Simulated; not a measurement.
This script for energies of removing a hydrogen of C₂H₅NSe, SMILES CN=C[SeH] with the program's Python interface holds a mistake.

The script reads `c2h5nse.xyz`:
```text
9

C    -0.17830    1.40760    0.08410
N     0.18760    0.15300    0.54540
C     0.33890   -0.83160   -0.26830
Se    1.00130   -2.52070    0.43850
H    -1.21260    1.36810   -0.44830
H    -0.31710    2.16020    0.93350
H     0.55120    1.86240   -0.63380
H     0.25250   -0.70770   -1.33100
H    -0.53500   -2.93750    0.66280
```

The script, `bde.py`:
```python
# -*- coding: utf-8 -*-
"""Cost of removing each kind of hydrogen from C2H5NSe, fragments frozen."""

import dft as az

BASIS_SET = "cc-pVDZ"
XC = "B3LYP"


def total_energy(molecule, charge=0, unpaired=0):
    calc = molecule.calculation().basis(gaussian=BASIS_SET).functional(XC)
    if charge:
        calc = calc.charge(charge)
    if unpaired:
        calc = calc.spin("collinear", total=unpaired)
    report = calc.run().report
    if report["published_state_doubts"]:
        print("  doubts:", report["published_state_doubts"])
    return report["free_energy_ev"]

def without(molecule, index):
    rest = az.Crystal.molecule()
    for i, site in enumerate(molecule.cartesian_sites):
        if i != index:
            rest = rest.atom(site.symbol, site.position_ang)
    return rest

mol = az.Crystal.molecule_from_extxyz("c2h5nse.xyz")

whole = total_energy(mol, 0)
hydrogen = total_energy(az.Crystal.molecule().atom("si2", (0, 0, 0)), 0, 1)
print(f"E(molecule) = {whole:.5f} eV, E(H) = {hydrogen:.5f} eV")
for index in [6, 7, 8]:
    radical = total_energy(without(mol, index), 0, 1)
    print(f"H{index}: homolysis {96.485332 * (radical + hydrogen - whole):.1f} kJ/mol")
    anion = total_energy(without(mol, index), -1)
    print(f"H{index}: loss of a proton {96.485332 * (anion - whole):.1f} kJ/mol")
```

```console
$ python bde.py
Traceback (most recent call last):
  File "bde.py", line 31, in <module>
    hydrogen = total_energy(az.Crystal.molecule().atom("si2", (0, 0, 0)), 0, 1)
                            ~~~~~~~~~~~~~~~~~~~~~~~~~~^^^^^^^^^^^^^^^^^^
  ...
dft.errors.InputError: .atom('si2', …): `si2` is not an element symbol (H … Og, case-exact)
$ echo $?
1
```
(Library frames cut from the traceback.)

Find the fault and give the corrected script.

The fault: the element symbol isn't valid. The correction:

```diff
--- before
+++ after
@@ -30,3 +30,3 @@
 whole = total_energy(mol, 0)
-hydrogen = total_energy(az.Crystal.molecule().atom("si2", (0, 0, 0)), 0, 1)
+hydrogen = total_energy(az.Crystal.molecule().atom("H", (0, 0, 0)), 0, 1)
 print(f"E(molecule) = {whole:.5f} eV, E(H) = {hydrogen:.5f} eV")
```

With that change:

```console
$ python bde.py
E(molecule) = -68993.98002 eV, E(H) = -13.63992 eV
H6: homolysis 420.5 kJ/mol
H6: loss of a proton 1655.2 kJ/mol
H7: homolysis 400.2 kJ/mol
H7: loss of a proton 1671.5 kJ/mol
H8: homolysis 301.9 kJ/mol
H8: loss of a proton 1430.2 kJ/mol
```

Reading the output:
- Total energies depend on the basis set; only differences at equal settings carry meaning.
- The geometry is a force-field or estimated start, not a minimum of this method, and the basis set is short of its limit. All parts are taken at fixed geometry, without zero-point energy.
- b3lyp holds the VWN-RPA fit, as in Gaussian; the form of ORCA and Turbomole is b3lyp5.
- The spin-orbit lowering of heavy atoms is left out.
- Anions want diffuse functions, which this basis lacks.
- The whole script took 42 s on 1 thread of Arm Neoverse V2, with other jobs on the host, peak memory 0.32 GiB.

(A comment or docstring line of the script was reworded after the run, the code is as it ran; lines on the test bed's own set-up are left out of the output.)
